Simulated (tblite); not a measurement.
**Be2Cl2F2 ((ClBe-mu-F)2) at GFN2-xTB**

What is the vertical singlet–triplet gap of Be2Cl2F2 ((ClBe-mu-F)2) at GFN2-xTB? 

Program for the calculation: tblite 0.8.0.

15 further runs of the same task are left out: 15 set aside as unsound or not needed.

### Step 1. The structure to begin with

The species is Be2Cl2F2 (6 atoms), meant as a singlet with charge 0. The shape comes from GFN2-xTB, which is rough for such elements, and wasn't checked as a minimum.

Bond lengths: Be1–Cl2 1.768 Å, Be1–F3 1.562 Å, F3–Be4 1.565 Å, Be4–Cl5 1.768 Å, Be1–F6 1.564 Å, Be4–F6 1.561 Å. Angles: Cl2–Be1–F3 136.0°, Cl2–Be1–F6 135.3°, F3–Be1–F6 88.7°, Be1–F3–Be4 91.3°, F3–Be4–Cl5 135.7°, F3–Be4–F6 88.7°, Cl5–Be4–F6 135.6°, Be1–F6–Be4 91.4°.

### Step 2. Energy and forces at GFN2-xTB

The input, job.py:

```python
"""GFN2-xTB energy and gradient with ASE"""
import json
import numpy as np
from ase import Atoms
from ase.units import Bohr
from tblite.ase import TBLite
from ase.units import kcal, mol as mol_
from ase.units import Debye

molecule = Atoms(["Be", "Cl", "F", "Be", "Cl", "F"], positions=Bohr * np.array([
    [1.346468, 0.811014, -1.412608],
    [3.495767, 2.097142, -3.623021],
    [-1.415726, -0.229318, -1.492392],
    [-1.352118, -0.810296, 1.406618],
    [-3.482765, -2.097558, 3.636362],
    [1.408375, 0.228997, 1.485041],
]))
start = molecule.get_positions()

molecule.calc = TBLite(
    method="GFN2-xTB",
    multiplicity=1,
    accuracy=0.1,
    spin_polarization=1.0,
    verbosity=0,
)
print(f"Potential energy: {molecule.get_potential_energy() / (kcal / mol_):.6f} kcal/mol")
print(f"Dipole: {np.linalg.norm(molecule.get_dipole_moment()) / Debye:.4f} D")
print("Charges:", np.round(molecule.get_charges(), 4))
print("Forces (eV/angstrom):")
for a, F in zip(molecule, molecule.get_forces()):
    print(f"{a.symbol:<2} {F[0]:11.6f} {F[1]:11.6f} {F[2]:11.6f}")
json.dump(dict(energy=molecule.get_potential_energy(), forces=molecule.get_forces().tolist(), dipole=molecule.get_dipole_moment().tolist(), charges=molecule.get_charges().tolist(),
               symbols=molecule.get_chemical_symbols(), start=start.tolist(), final=molecule.positions.tolist()), open("results.json", "w"))
```

Command:

```console
$ python job.py
```

The program printed:

```text
Potential energy: -12665.780491 kcal/mol
Dipole: 0.0223 D
Charges: [ 0.6928 -0.3238 -0.369   0.6928 -0.324  -0.3688]
Forces (eV/angstrom):
Be    0.002491   -0.000332    0.007929
Cl   -0.000467    0.001257   -0.007925
F     0.000140    0.000036    0.004387
Be   -0.009385   -0.006536   -0.000587
Cl    0.001112    0.002638   -0.005250
F     0.006110    0.002937    0.001447
```

Run time: 0.18 s. Hardware: 1 thread of Intel Xeon at 2.70GHz, shared host.

### Step 3. The triplet

The input, script.py:

```python
import json
import numpy as np
from tblite.interface import Calculator

symbols = ["Be", "Cl", "F", "Be", "Cl", "F"]
numbers = np.array([4, 17, 9, 4, 17, 9])
positions = np.array([  # bohr
    [1.346468, 0.811014, -1.412608],
    [3.495767, 2.097142, -3.623021],
    [-1.415726, -0.229318, -1.492392],
    [-1.352118, -0.810296, 1.406618],
    [-3.482765, -2.097558, 3.636362],
    [1.408375, 0.228997, 1.485041],
])

xtb = Calculator("GFN2-xTB", numbers, positions, charge=0, uhf=2)
xtb.set("accuracy", 0.1)
xtb.add("spin-polarization", 1.0)
res = xtb.singlepoint()

print(f"total energy: {res.get('energy') * 627.5095:.8f} kcal/mol")
eps = np.atleast_2d(res.get("orbital-energies")) * 27.211386
occ = np.atleast_2d(res.get("orbital-occupations"))
filled = occ.sum(axis=0) if eps.shape[0] == 1 else occ[0]
homo = np.nonzero(filled > 0.5)[0].max()
print("  MO   occupation   energy/eV")
for i in range(max(0, homo - 4), min(eps.shape[1], homo + 5)):
    print(f"{i + 1:4d} {filled[i]:10.4f} {eps[0, i]:12.4f}")
mu = res.get("dipole") * 2.541746
print(f"|mu|: {np.linalg.norm(mu):.4f} D, components " + " ".join(f"{c:.4f}" for c in mu))
q = res.get("charges")
g = res.get("gradient")
print("atom     charge      dE/dx        dE/dy        dE/dz   (Eh/bohr)")
for i, s in enumerate(symbols):
    print(f"{s:<2}{i + 1:<3} {q[i]:9.4f} {g[i, 0]:12.7f} {g[i, 1]:12.7f} {g[i, 2]:12.7f}")
print(f"gradient norm {np.linalg.norm(g):.6f} Eh/bohr")
out = {k: np.asarray(res.get(k)).tolist() for k in ("energy", "gradient", "charges", "dipole", "orbital-energies", "orbital-occupations")}
out.update(symbols=symbols, positions=(positions * 0.529177210903).tolist())
json.dump(out, open("results.json", "w"))
```

Command:

```console
$ python script.py
```

The program printed:

```text
------------------------------------------------------------
  cycle        total energy    energy error   density error
------------------------------------------------------------
      1     -19.63049741830  -1.9676497E+01   4.5187322E-01
      2     -19.73869186952  -1.0819445E-01   2.9701951E-01
      3     -18.26552574039   1.4731661E+00   3.2998291E-01
      4     -19.75526392322  -1.4897382E+00   2.8158864E-01
      5     -19.58339931937   1.7186460E-01   3.7476284E-01
      6     -19.84844118964  -2.6504187E-01   2.3132042E-01
      7     -19.78397745176   6.4463738E-02   2.0349379E-01
      8     -19.83299921341  -4.9021762E-02   1.8559933E-01
      9     -19.88674528369  -5.3746070E-02   1.2037962E-01
     10     -19.89646665766  -9.7213740E-03   1.1651402E-01
     11     -19.77760807543   1.1885858E-01   2.1443718E-01
     12     -19.81282855748  -3.5220482E-02   1.7836092E-01
     13     -19.89062070028  -7.7792143E-02   1.3813150E-01
     14     -19.89732353792  -6.7028376E-03   1.4772582E-01
     15     -19.91795552649  -2.0631989E-02   1.1863842E-01
     16     -19.93204136048  -1.4085834E-02   4.3592024E-02
     17     -19.93930204256  -7.2606821E-03   2.7333060E-02
     18     -19.93972071074  -4.1866817E-04   2.4335114E-02
     19     -19.93924061908   4.8009166E-04   2.0325362E-02
     20     -19.93768771715   1.5529019E-03   3.1427848E-02
     21     -19.94013369580  -2.4459787E-03   1.9232345E-02
     22     -19.94074672800  -6.1303219E-04   5.7168003E-03
     23     -19.94065808737   8.8640625E-05   5.8153534E-03
     24     -19.94062481661   3.3270758E-05   6.7156435E-03
     25     -19.94071372339  -8.8906779E-05   3.9693072E-03
     26     -19.94076172479  -4.8001393E-05   2.0089709E-03
     27     -19.94077608498  -1.4360190E-05   8.0053411E-04
     28     -19.94077403853   2.0464460E-06   9.6254032E-04
     29     -19.94077498596  -9.4742623E-07   7.5781328E-04
     30     -19.94077710632  -2.1203676E-06   1.3531479E-04
     31     -19.94077716935  -6.3028850E-08   5.0249061E-05
     32     -19.94077716119   8.1658733E-09   7.8045266E-05
     33     -19.94077716736  -6.1777747E-09   4.9277371E-05
     34     -19.94077717204  -4.6749378E-09   4.3591253E-06
     35     -19.94077717200   4.0486725E-11   4.5250719E-06
     36     -19.94077717206  -5.8655303E-11   9.7175676E-07
------------------------------------------------------------

 total:                                   0.026 sec
total energy: -12513.02711285 kcal/mol
  MO   occupation   energy/eV
  13     1.0000     -13.0826
  14     1.0000     -12.9549
  15     1.0000     -12.9512
  16     1.0000     -12.9200
  17     1.0000      -4.9521
  18     0.0000      -4.1882
  19     0.0000      -1.2594
  20     0.0000      -0.8862
  21     0.0000      -0.8589
|mu|: 0.0087 D, components -0.0047 -0.0053 -0.0051
atom     charge      dE/dx        dE/dy        dE/dz   (Eh/bohr)
Be1      0.6483    0.0260124    0.0155505   -0.0269282
Cl2     -0.1936   -0.0304849   -0.0182619    0.0314748
F 3     -0.4548    0.0276889    0.0046297    0.0290296
Be4      0.6482   -0.0253712   -0.0156729    0.0270560
Cl5     -0.1935    0.0301268    0.0182640   -0.0314870
F 6     -0.4546   -0.0279720   -0.0045095   -0.0291452
gradient norm 0.105043 Eh/bohr
```

It took 0.18 s on 1 thread of Intel Xeon at 2.70GHz, shared host.

### Step 4. Outcome

Level: GFN2-xTB.

| quantity | value |
| --- | --- |
| singlet: total energy | -20.18421 Eh |
| singlet: dipole moment | 0.02 D |
| singlet: largest force on an atom | 0.011 eV/Å |
| triplet: total energy | -19.94078 Eh |
| triplet: dipole moment | 0.01 D |
| triplet: HOMO energy (as the program lists it) | -4.95 eV |
| triplet: LUMO energy (as the program lists it) | -4.19 eV |
| triplet: largest force on an atom | 2.441 eV/Å |
| vertical energy of the triplet above the singlet | 6.624 eV |

What this shows: At this shape the triplet lies 6.62 eV (639 kJ/mol) above the singlet. Mulliken charges (triplet) run from -0.45 on F3 to +0.65 on Be1.
